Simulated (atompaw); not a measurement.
# Pseudopotential generation for Cl: PAW (atompaw), LDA (PW92)

Aim: build the potential from the settings below, then test how well it stands in for the atom: scattering, ghost states and the plane-wave cutoff that it needs.

Program: atompaw 4.2.0.5. Reference atom: LDA (PW92), scalar-relativistic, spherical and spin-unpolarised. All values are calculated.

### Step 1. The atom and the settings

Typed settings, in words:

```json
{
 "element": "chlorine (Cl, Z = 17)",
 "type": "PAW",
 "frozen core": "[Ne]",
 "valence charge": "7",
 "reference configuration": "3s2 3p3 (charge +2)",
 "partial waves": "3s (bound): rc 1.60 bohr; 3s channel at -1.65 Ry: rc 1.45 bohr; 3p (bound): rc 1.60 bohr; 3p channel at 1.55 Ry: rc 1.60 bohr; 3d channel at -0.15 Ry: rc 1.60 bohr; 3d channel at 0.75 Ry: rc 1.60 bohr",
 "local potential": "bessel scheme, radius 1.35 bohr",
 "core correction": "smooth core density matched at 1.40 bohr",
 "augmentation charge": "sinc compensation charge, radius 1.30 bohr; PAW radius 1.60 bohr; waves and projectors: custom rrkj vanderbiltortho"
}
```

### Step 2. Generation

File Cl.input:

```
Cl 17
LDA-PW scalarrelativistic loggrid 1500 logderivrange -5 5 251
3 3 0 0 0 0
3 1 3
0 0 0
c
c
v
c
v
2
1.60 1.30 1.35 1.40
y
-1.65
n
y
1.55
n
y
-0.15
y
0.75
n
custom rrkj vanderbiltortho sinc
bessel
1.60
1.45
1.60
1.60
1.60
1.60
PWSCFOUT
UPFDX 0.0125d0 UPFXMIN -7.d0 UPFZMESH 17.d0
END
```

Started as:

```sh
$ atompaw < Cl.input > Cl.log
```

The output, the file Cl (summary file):

```text
 Completed calculations for Cl (AE)

 Exchange-correlation type: LDA, Perdew-Wang correlation

 Radial integration grid is logarithmic 
 r0 =   4.7245608E-04 h =   8.0317534E-03   n =      1500 rmax =   8.0000000E+01

 Scalar relativistic calculation

 AEatom converged in  22 iterations
   nz     =  17.00
   delta  =       2.614547408276E-17

 All Electron Orbital energies:         
  n  l      occupancy      energy
  1  0      2.0000000E+00 -2.0363470E+02
  2  0      2.0000000E+00 -2.0546963E+01
  3  0      2.0000000E+00 -3.2979591E+00
  2  1      6.0000000E+00 -1.6137117E+01
  3  1      3.0000000E+00 -2.3346442E+00

 Total energy
   Total                    :     -917.33140088578148

 ---
 Completed calculations for Cl (SC)

 Exchange-correlation type: LDA, Perdew-Wang correlation

 Radial integration grid is logarithmic 
 r0 =   4.7245608E-04 h =   8.0317534E-03   n =      1500 rmax =   8.0000000E+01

 Scalar relativistic calculation

 SCatom converged in   1 iterations
   nz     =  17.00
   delta  =       2.847345755647E-18

 Valence Electron Orbital energies:         
  n  l      occupancy      energy
   3  0      2.0000000E+00 -3.2979591E+00
   3  1      3.0000000E+00 -2.3346442E+00

 Total energy
   Total                    :     -917.33140088568882
   Valence                  :      -73.60184503016315

 PAW parameters: 
       lmax =            2
         rc =    1.6004318287361394     
        irc =         1013
   rc_shape =    1.3091970412564662     
    rc_vloc =    1.3519559918365625     
    rc_core =    1.4073731453271225     
   Vloc: truncated form - Vps(r)=A.sin(qr)/r for r<rc
   Projector type: RRKJ pseudization + Vanderbilt ortho.
   Sinc^2 compensation charge shape zeroed at   1.3092E+00

 Number of basis functions     6
 No.   n  nodes  l      Energy         Cp coeff         Occ
  1    3    2    0   -0.3297959E+01  0.2439832E+02  0.2000000E+01
  2  999    3    0   -0.1650000E+01  0.3507642E+01  0.0000000E+00
  3    3    1    1   -0.2334644E+01  0.1506176E+02  0.3000000E+01
  4  999    2    1    0.1550000E+01  0.2635030E-01  0.0000000E+00
  5  999    0    2   -0.1500000E+00  0.1976524E+03  0.0000000E+00
  6  999    1    2    0.7500000E+00  0.7540996E+02  0.0000000E+00

 Eigenvalues of overlap operator (in the basis of projectors):
    1        5.78712550E-03
    2        1.15713326E-01
    3        4.89284656E-01
    4        1.01792143E+01
    5        2.52047290E+02
    6        2.75061766E+02

 Orbital leakage outside PAW augmentation regions
   orb  is_core?  %out_of_sphere
   1 0    T           0.00
   2 0    T           0.01
   3 0    F          34.16
   2 1    T           0.02
   3 1    F          44.96

 Summary of PAW energies
   Total valence energy     :    -73.60190472130007
   Smooth energy            :     43.13621640529287
   One center               :   -116.73812112659294
   Smooth kinetic           :     10.72977364367933
   Vloc energy              :      6.33385121192486
   Smooth exch-corr         :     -5.38105405145501
   One-center xc            :    -46.46069051908859

  Detected negative values for pseudo core + nhat
    which may cause trouble 
  Please try reducing rc_core and or adjusting compensation charge shape
```

Wall time 1 s (1 thread of AMD EPYC 7R43, shared host).

All-electron and pseudo partial waves u(r) = r·R(r), from the program's wave files:

```
r (bohr)    3p AE   3p PS    3s AE   3s PS
   0.062  -0.1179  0.0064   0.2355  0.0962
   0.123  -0.2826  0.0249  -0.0102  0.1898
   0.185  -0.3884  0.0554  -0.2752  0.2828
   0.246  -0.4164  0.0960  -0.4295  0.3711
   0.308  -0.3804  0.1465  -0.4693  0.4568
   0.369  -0.3004  0.2037  -0.4184  0.5362
   0.431  -0.1911  0.2675  -0.3059  0.6112
   0.492  -0.0694  0.3339  -0.1611  0.6788
   0.554   0.0587  0.4029   0.0005  0.7407
   0.615   0.1821  0.4704   0.1600  0.7945
   0.677   0.3001  0.5367   0.3131  0.8417
   0.738   0.4061  0.5981   0.4493  0.8808
   0.800   0.5019  0.6552   0.5699  0.9131
   0.862   0.5850  0.7059   0.6715  0.9380
   0.923   0.6543  0.7487   0.7528  0.9555
   0.985   0.7125  0.7847   0.8174  0.9666
   1.046   0.7584  0.8126   0.8645  0.9714
   1.108   0.7942  0.8336   0.8971  0.9705
   1.169   0.8196  0.8474   0.9160  0.9643
   1.231   0.8366  0.8550   0.9235  0.9532
   1.292   0.8456  0.8569   0.9212  0.9381
   1.354   0.8478  0.8539   0.9104  0.9188
   1.415   0.8441  0.8468   0.8929  0.8965
   1.477   0.8351  0.8360   0.8697  0.8707
   1.538   0.8220  0.8221   0.8424  0.8426
   1.600   0.8051  0.8051   0.8114  0.8114
```

### Step 3. Scattering by logarithmic derivatives

Taken from the files of the generation run. The phase is arctan(r·u′/u) with u = r·R, unwrapped, with energies in Ry. A pole is an energy at which the radial function vanishes at the test radius. The pseudo phase is shifted by a multiple of π to meet the all-electron one at the reference energy. Levels narrower than the energy grid can be missing from the poles. The last column is the largest difference on the grid between −1 and +1 Ry.

| channel | radius (bohr) | reference (Ry) | poles AE | poles PS | window around the reference with phases within 0.05 rad (Ry) | largest difference near zero (rad) |
| --- | --- | --- | --- | --- | --- | --- |
| s | 1.60 | -3.30 | 0.11 | 0.11 | the whole range | 0.000 |
| p | 1.60 | -2.33 | 1.38 | 1.38 | the whole range | 0.000 |
| d | 1.60 | -0.15 | 2.42 | 2.43 | the whole range | 0.000 |

Phases (rad) along the scan:

```
E (Ry)    s AE    s PS    p AE    p PS
 -5.00   0.748   0.748   1.061   1.061
 -4.52   0.456   0.456   0.976   0.975
 -4.04  -0.022  -0.022   0.846   0.845
 -3.56  -0.567  -0.567   0.633   0.633
 -3.08  -0.951  -0.951   0.273   0.273
 -2.60  -1.175  -1.175  -0.249  -0.249
 -2.12  -1.310  -1.310  -0.734  -0.734
 -1.64  -1.399  -1.399  -1.043  -1.043
 -1.16  -1.463  -1.463  -1.226  -1.226
 -0.68  -1.511  -1.511  -1.342  -1.342
 -0.20  -1.550  -1.550  -1.421  -1.421
  0.28  -1.582  -1.582  -1.479  -1.479
  0.76  -1.610  -1.610  -1.524  -1.524
  1.24  -1.635  -1.635  -1.561  -1.561
  1.72  -1.659  -1.659  -1.593  -1.593
  2.20  -1.681  -1.683  -1.621  -1.621
  2.68  -1.704  -1.706  -1.647  -1.647
  3.16  -1.728  -1.730  -1.672  -1.673
  3.64  -1.753  -1.757  -1.697  -1.698
  4.12  -1.780  -1.786  -1.723  -1.724
  4.60  -1.811  -1.821  -1.750  -1.752
```

### Step 4. Plane-wave convergence, by spherical Bessel functions

This step uses the generator's waves and projectors in a separate script. Basis: spherical Bessel functions vanishing at 20 bohr, q² up to the cutoff; potential fixed at the reference.

All-electron valence levels (Ry): 3s -3.2980, 3p -2.3346. The lowest levels of each channel (Ry) by cutoff; the last column sums, over occupied levels, occupation times the distance from the level at 400 Ry. A positive value at high cutoff is not a bound level.

```
cutoff (Ry)     s #1     p #1     d #1     f #1  Σ f·Δε (mRy)
          8  -3.2856  -2.1684  -0.8098  -0.2757         524.0
         10  -3.2940  -2.2363  -0.8494  -0.2759         303.4
         15  -3.2972  -2.3131  -0.9278  -0.2761          66.6
         18  -3.2976  -2.3240  -0.9776  -0.2761          33.1
         25  -3.2979  -2.3334  -1.0176  -0.2761           4.2
         30  -3.2980  -2.3344  -1.0300  -0.2761           1.0
         35  -3.2980  -2.3346  -1.0343  -0.2761           0.4
         40  -3.2980  -2.3346  -1.0353  -0.2761           0.4
         45  -3.2980  -2.3346  -1.0353  -0.2761           0.4
        400  -3.2980  -2.3347  -1.0355  -0.2761           0.0
```

The sum stays within 10 mRy from 25 Ry and within 1 mRy from 35 Ry. The sum leaves out empty levels, which can need more. Ghost test: no level below the all-electron spectrum of its channel (s, p, d, f tested).

### Step 5. Results

| quantity | value |
| --- | --- |
| cutoffs for 10 and 1 mRy, occupied levels | 25 Ry and 35 Ry |
| bound ghosts | none found |
| largest phase difference near zero energy, channels read | 0.000 rad |
| lowest eigenvalue of the overlap (Bessel basis) | 0.646 (s) |
| share of valence orbitals outside the PAW sphere | 3s 34 %, 3p 45 % |
| UPF file | not written |

In words: The potential is soft on the atom at that tolerance: the looser tolerance needs 25 Ry. The slowest occupied level is 3p: taken alone it needs 30 Ry to come within 1 mRy, against 15 Ry for 3s. The Bessel-basis test finds no level below the valence levels. Near zero energy the phases of the channels with partial waves agree within 0.001 rad. The pseudo core plus compensation charge is negative at some radii, so no UPF file was written. All of this concerns the isolated atom, not yet a solid.
